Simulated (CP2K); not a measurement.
# A workflow on AlF3 (SMILES [F][Al]([F])[F]), part 2 of 2

CP2K 2026.2. The steps go on from the part before.

## Step 3: The harmonic vibrations at PM3 (run 2)

Contents of calc.py:

```python
import numpy as np
from ase import Atoms
from ase.calculators.cp2k import CP2K
from ase.vibrations import Vibrations
from ase.thermochemistry import IdealGasThermo

atoms = Atoms(['F', 'Al', 'F', 'F'],
              positions=[(8.310849, 6.010410, 7.914086),
                         (7.450882, 6.756043, 6.727458),
                         (5.984394, 6.163189, 6.278511),
                         (8.057655, 8.094237, 5.989435)])
atoms.set_cell([14.3, 14.1, 13.9])
atoms.center()
template = """
&FORCE_EVAL
    METHOD Quickstep
    &DFT
        CHARGE 0
        MULTIPLICITY 1
        &QS
            METHOD PM3
            EPS_DEFAULT 1.0E-10
            &SE
                &COULOMB
                    CUTOFF [angstrom] 50
                    RC_RANGE [angstrom] 0
                &END COULOMB
                &EXCHANGE
                    CUTOFF [angstrom] 50
                    RC_RANGE [angstrom] 0
                &END EXCHANGE
            &END SE
        &END QS
        &POISSON
            PERIODIC NONE
            POISSON_SOLVER ANALYTIC
        &END POISSON
        # self-consistent field
        &SCF
            SCF_GUESS ATOMIC
            EPS_SCF 1.0E-08
            MAX_SCF 100
            ADDED_MOS 2
            &DIAGONALIZATION
                ALGORITHM STANDARD
            &END DIAGONALIZATION
            &MIXING
                METHOD DIRECT_P_MIXING
                ALPHA 0.4
            &END MIXING
        &END SCF
        # extra output
        &PRINT
            &MOMENTS
                PERIODIC F
                REFERENCE COM
                MAX_MOMENT 1
            &END MOMENTS
            &MULLIKEN OFF
            &END MULLIKEN
            &HIRSHFELD OFF
            &END HIRSHFELD
        &END PRINT
    &END DFT
    # structure
    &SUBSYS
    &END SUBSYS
&END FORCE_EVAL
"""
calc = CP2K(command="cp2k.psmp -s", label="job", inp=template, basis_set=None, basis_set_file=None, potential_file=None, pseudo_potential=None, xc=None, cutoff=None, max_scf=None, charge=None, uks=False,
            force_eval_method=None, print_level="LOW", poisson_solver=None, stress_tensor=False)
atoms.calc = calc
energy = atoms.get_potential_energy()
print(f"energy {energy:.6f} eV")
vib = Vibrations(atoms, delta=0.02)
vib.run()
vib.summary()
modes = vib.get_energies()[-6:]
thermo = IdealGasThermo(vib_energies=modes, potentialenergy=energy, atoms=atoms, geometry="nonlinear", symmetrynumber=6, spin=0, ignore_imag_modes=True)
thermo.get_gibbs_energy(temperature=298.15, pressure=101325.0)
```

Command:

```
OMP_NUM_THREADS=1 python calc.py
```

Standard output:

```text
energy -1377.949462 eV
---------------------
  #    meV     cm^-1
---------------------
  0    1.2i      9.9i
  1    1.0i      8.0i
  2    0.6i      4.5i
  3    0.0       0.0
  4    0.0       0.0
  5    0.0       0.0
  6   20.9     168.3
  7   26.1     210.2
  8   26.1     210.3
  9   98.4     793.8
 10  133.0    1072.4
 11  133.0    1072.5
---------------------
Zero-point energy: 0.219 eV
Enthalpy components at T = 298.15 K:
===============================
Enthalpy components at T = 298.15 K:
===============================
E_pot              -1377.949 eV
E_ZPE                  0.219 eV
Cv_trans (0->T)        0.039 eV
Cv_rot (0->T)          0.039 eV
Cv_vib (0->T)          0.050 eV
-------------------------------
U                  -1377.604 eV
===============================
(C_v -> C_p)           0.026 eV
-------------------------------
H                  -1377.578 eV
===============================

Entropy components at T = 298.15 K and P = 101325.0 Pa:
=================================================
{"":15s}{"S":13s}     {"T*S:13s}
S_trans (1 bar)    0.0017009 eV/K        0.507 eV
S_rot              0.0009399 eV/K        0.280 eV
S_elec             0.0000000 eV/K        0.000 eV
S_vib              0.0002987 eV/K        0.089 eV
S (1 bar -> P)    -0.0000011 eV/K       -0.000 eV
-------------------------------------------------
S                  0.0029384 eV/K        0.876 eV
=================================================

Free energy components at T = 298.15 K and P = 101325.0 Pa:
=======================
    H      -1377.578 eV
 -T*S         -0.876 eV
-----------------------
    G      -1378.454 eV
=======================
```

job.out:

```text
CP2K| version string:                                       CP2K version 2026.2
 CP2K| Input file name                                                   job.inp

 GLOBAL| Basis set file name                                           BASIS_SET
 GLOBAL| Potential file name                                           POTENTIAL
 GLOBAL| Coordinate file name                                      __STD_INPUT__
 GLOBAL| Method name                                                        CP2K
 GLOBAL| Project name                                                        job
 GLOBAL| Run type                                                   ENERGY_FORCE
 GLOBAL| FFT library                                                       FFTW3
 GLOBAL| Diagonalization library                                       ScaLAPACK
 GLOBAL| Global print level                                                  LOW
 GLOBAL| Total number of message passing processes                             1
 GLOBAL| Number of threads for this process                                    1
 GLOBAL| CPU model name                                                  UNKNOWN

 GENERATE|  Preliminary Number of Bonds generated:                             0
 GENERATE|  Achieved consistency in connectivity generation.

 *** WARNING in qs_kind_types.F:2264 :: Information provided in the input ***
 *** file regarding BASIS for KIND <F> will be ignored!                   ***

 *** WARNING in qs_kind_types.F:2264 :: Information provided in the input ***
 *** file regarding BASIS for KIND <Al> will be ignored!                  ***

                                   2008 - 2015

 SEMIEMPIRICAL|                             Coulomb Integral cutoff/taper values
 SEMIEMPIRICAL| Cutoff [a.u.]                                             94.486
 SEMIEMPIRICAL| Taper  [a.u.]                                             94.486
 SEMIEMPIRICAL| Range  [a.u.]                                              0.000

 SEMIEMPIRICAL|                            Exchange Integral cutoff/taper values
 SEMIEMPIRICAL| Cutoff [a.u.]                                             94.486
 SEMIEMPIRICAL| Taper  [a.u.]                                             94.486
 SEMIEMPIRICAL| Range  [a.u.]                                              0.000

 TOTAL NUMBERS AND MAXIMUM NUMBERS

  Total number of            - Atomic kinds:                                   2
                             - Atoms:                                          4
                             - Shell sets:                                     8
                             - Shells:                                         8
                             - Primitive Cartesian functions:                 48
                             - Cartesian basis functions:                     16
                             - Spherical basis functions:                     16

  Maximum angular momentum of the orbital basis functions:                     1

 SCF PARAMETERS         Density guess:                                    ATOMIC
                        --------------------------------------------------------
                        max_scf:                                             100
                        max_scf_history:                                       0
                        max_diis:                                              4
                        --------------------------------------------------------
                        eps_scf:                                        1.00E-08
                        eps_scf_history:                                0.00E+00
                        eps_diis:                                       1.00E-01
                        eps_eigval:                                     1.00E-05
                        --------------------------------------------------------
                        level_shift [a.u.]:                             0.000000
                        added MOs                                         2    0
                        --------------------------------------------------------
                        Mixing method:                           DIRECT_P_MIXING
                        --------------------------------------------------------
                        No outer SCF

 Extrapolation method: initial_guess

 Number of electrons:                                                         24
 Number of occupied orbitals:                                                 12
 Number of molecular orbitals:                                                14

[... 31 lines left out ...]
  *** SCF run converged in    23 steps ***
[... 9 lines left out ...]
  Heat of formation [kcal/mol]:                              -291.22558754920271
[... 2 lines left out ...]
 SE_DIPOLE| Moment [a.u.]           0.00021044      -0.00024839      -0.00029582
[... 1 line left out ...]
 SE_DIPOLE| Derivative [a.u.]       0.00000000       0.00000000       0.00000000
[... 33 lines left out ...]
  *** SCF run converged in    16 steps ***
[... 9 lines left out ...]
  Heat of formation [kcal/mol]:                              -291.17061005613022
[... 2 lines left out ...]
 SE_DIPOLE| Moment [a.u.]          -0.02036448       0.00427055      -0.00644453
[... 1 line left out ...]
 SE_DIPOLE| Derivative [a.u.]       0.00000000       0.00000000       0.00000000
[... 37 lines left out ...]
  *** SCF run converged in    20 steps ***
[... 9 lines left out ...]
  Heat of formation [kcal/mol]:                              -291.17011035333906
[... 2 lines left out ...]
 SE_DIPOLE| Moment [a.u.]           0.02099738      -0.00480517       0.00591579
[... 1 line left out ...]
 SE_DIPOLE| Derivative [a.u.]       0.00000000       0.00000000       0.00000000
[... 38 lines left out ...]
  *** SCF run converged in    21 steps ***
[... 9 lines left out ...]
  Heat of formation [kcal/mol]:                              -291.18305668925586
[... 2 lines left out ...]
 SE_DIPOLE| Moment [a.u.]           0.00477729      -0.02003777       0.00490920
[... 1 line left out ...]
 SE_DIPOLE| Derivative [a.u.]       0.00000000       0.00000000       0.00000000
[... 34 lines left out ...]
  *** SCF run converged in    17 steps ***
[... 9 lines left out ...]
  Heat of formation [kcal/mol]:                              -291.18394174107459
[... 2 lines left out ...]
 SE_DIPOLE| Moment [a.u.]          -0.00429845       0.01934543      -0.00541840
[... 1 line left out ...]
 SE_DIPOLE| Derivative [a.u.]       0.00000000       0.00000000       0.00000000
[... 34 lines left out ...]
  *** SCF run converged in    17 steps ***
[... 9 lines left out ...]
  Heat of formation [kcal/mol]:                              -291.12572686834812
[... 2 lines left out ...]
 SE_DIPOLE| Moment [a.u.]          -0.00597493       0.00491946      -0.02561052
[... 1 line left out ...]
 SE_DIPOLE| Derivative [a.u.]       0.00000000       0.00000000       0.00000000
[... 9 lines left out ...]
 Number of orbital functions:                                                 16
 Number of independent orbital functions:                                     16

 SCF WAVEFUNCTION OPTIMIZATION

  Step     Update method      Time    Convergence         Total energy    Change
  ------------------------------------------------------------------------------
     1 P_Mix/Diag. 0.40E+00    0.0     0.01843504       -50.6374808545 -5.06E+01
     2 P_Mix/Diag. 0.40E+00    0.0     0.01396005       -50.6377804500 -3.00E-04
     3 DIIS/Diag.  0.14E-02    0.0     0.01766899       -50.6380107948 -2.30E-04
     4 DIIS/Diag.  0.80E-03    0.0     0.00138929       -50.6385517111 -5.41E-04
     5 DIIS/Diag.  0.14E-02    0.0     0.00096401       -50.6385423663  9.34E-06
     6 DIIS/Diag.  0.11E-02    0.0     0.00213303       -50.6385492294 -6.86E-06
     7 DIIS/Diag.  0.15E-03    0.0     0.00041613       -50.6385566095 -7.38E-06
     8 DIIS/Diag.  0.10E-04    0.0     0.00002318       -50.6385568120 -2.02E-07
     9 DIIS/Diag.  0.45E-05    0.0     0.00001465       -50.6385568134 -1.39E-09
    10 DIIS/Diag.  0.68E-06    0.0     0.00000205       -50.6385568136 -2.81E-10
    11 DIIS/Diag.  0.27E-06    0.0     0.00000080       -50.6385568136 -7.70E-12
    12 DIIS/Diag.  0.79E-07    0.0     0.00000013       -50.6385568136 -1.28E-12
    13 DIIS/Diag.  0.34E-07    0.0     0.00000005       -50.6385568136 -4.26E-14
    14 DIIS/Diag.  0.30E-07    0.0     0.00000005       -50.6385568136  7.11E-15
    15 DIIS/Diag.  0.14E-07    0.0     0.00000002       -50.6385568136 -7.11E-15
    16 DIIS/Diag.  0.18E-07    0.0     0.00000002       -50.6385568136 -7.11E-15
    17 DIIS/Diag.  0.12E-07    0.0     8.1724E-09       -50.6385568136  7.11E-15

  *** SCF run converged in    17 steps ***

  Core-core repulsion energy [eV]:                           1038.25945195799341
  Core Hamiltonian energy [eV]:                             -2426.30924541810555
  Two-electron integral energy [eV]:                           20.20917212376390
  Electronic energy [eV]:                                   -2416.20465935622360

  Total energy [eV]:                                        -1377.94520739823020

  Atomic reference energy [eV]:                              1365.32072596542639
  Heat of formation [kcal/mol]:                              -291.12748100006854

 SE_DIPOLE| Dipole type                                             non-periodic
 SE_DIPOLE| Moment [a.u.]           0.00638435      -0.00540702       0.02523022
 SE_DIPOLE| Moment [Debye]          0.01622740      -0.01374328       0.06412883
 SE_DIPOLE| Derivative [a.u.]       0.00000000       0.00000000       0.00000000

 ENERGY| Total FORCE_EVAL ( QS ) energy [hartree]            -50.638556813648748

 Extrapolation method: ASPC

 Number of electrons:                                                         24
 Number of occupied orbitals:                                                 12
 Number of molecular orbitals:                                                14

 Number of orbital functions:                                                 16
 Number of independent orbital functions:                                     16

 SCF WAVEFUNCTION OPTIMIZATION

  Step     Update method      Time    Convergence         Total energy    Change
  ------------------------------------------------------------------------------
     1 P_Mix/Diag. 0.40E+00    0.0     0.02676841       -50.6370291568 -5.06E+01
     2 P_Mix/Diag. 0.40E+00    0.0     0.02018128       -50.6373771641 -3.48E-04
     3 DIIS/Diag.  0.18E-02    0.0     0.02709383       -50.6376519991 -2.75E-04
     4 DIIS/Diag.  0.95E-03    0.0     0.00184871       -50.6383473283 -6.95E-04
     5 DIIS/Diag.  0.16E-02    0.0     0.00219806       -50.6383364312  1.09E-05
     6 DIIS/Diag.  0.80E-03    0.0     0.00245319       -50.6383489712 -1.25E-05
     7 DIIS/Diag.  0.79E-04    0.0     0.00027749       -50.6383530129 -4.04E-06
     8 DIIS/Diag.  0.12E-04    0.0     0.00002683       -50.6383530771 -6.42E-08
     9 DIIS/Diag.  0.34E-05    0.0     0.00000994       -50.6383530785 -1.43E-09
    10 DIIS/Diag.  0.15E-05    0.0     0.00000354       -50.6383530787 -1.37E-10
    11 DIIS/Diag.  0.26E-06    0.0     0.00000069       -50.6383530787 -2.81E-11
    12 DIIS/Diag.  0.12E-06    0.0     0.00000019       -50.6383530787 -1.09E-12
    13 DIIS/Diag.  0.71E-07    0.0     0.00000005       -50.6383530787 -1.14E-13
    14 DIIS/Diag.  0.61E-07    0.0     0.00000007       -50.6383530787 -1.42E-14
    15 DIIS/Diag.  0.59E-07    0.0     0.00000009       -50.6383530787 -2.13E-14
    16 DIIS/Diag.  0.45E-07    0.0     0.00000004       -50.6383530787 -3.55E-14
    17 DIIS/Diag.  0.33E-07    0.0     0.00000002       -50.6383530787  0.00E+00
    18 DIIS/Diag.  0.27E-07    0.0     0.00000002       -50.6383530787 -2.84E-14
    19 DIIS/Diag.  0.21E-07    0.0     0.00000002       -50.6383530787  0.00E+00
    20 DIIS/Diag.  0.17E-07    0.0     0.00000001       -50.6383530787  7.11E-15
    21 DIIS/Diag.  0.14E-07    0.0     8.4938E-09       -50.6383530787 -1.42E-14

  *** SCF run converged in    21 steps ***

  Core-core repulsion energy [eV]:                           1040.45889881872540
  Core Hamiltonian energy [eV]:                             -2426.28579627703084
  Two-electron integral energy [eV]:                           15.77446793962251
  Electronic energy [eV]:                                   -2418.39856230721944

  Total energy [eV]:                                        -1377.93966348849426

  Atomic reference energy [eV]:                              1365.32072596542639
  Heat of formation [kcal/mol]:                              -290.99963539429973

 SE_DIPOLE| Dipole type                                             non-periodic
 SE_DIPOLE| Moment [a.u.]           0.06912106       0.00544483       0.00638004
 SE_DIPOLE| Moment [Debye]          0.17568819       0.01383938       0.01621644
 SE_DIPOLE| Derivative [a.u.]       0.00000000       0.00000000       0.00000000

 ENERGY| Total FORCE_EVAL ( QS ) energy [hartree]            -50.638353078705833

 Extrapolation method: ASPC

 Number of electrons:                                                         24
 Number of occupied orbitals:
```

Wall time 3.6 s (1 thread of Arm Neoverse N1, shared host); peak memory 0.14 GiB.

## Step 4: Results

This closing draws on all 2 parts.

```
                                                             quantity             value
                                  run 1, PM3: total energy at the end      -50.63871 Eh
                                            run 1, PM3: dipole moment            0.00 D
                                        run 1, PM3: heat of formation   -291.2 kcal/mol
                               run 2, PM3: lowest harmonic wavenumber          168 cm⁻¹
                              run 2, PM3: highest harmonic wavenumber         1072 cm⁻¹
                                        run 2, PM3: zero-point energy       21.1 kJ/mol
run 2, PM3: ideal-gas entropy at 298.15 K (symmetry number 6 as used)  67.8 cal/(mol K)
```

The optimisation (run 1, PM3) took 2 steps. All 6 modes (run 2, PM3) are real, so the shape is a minimum at this level.
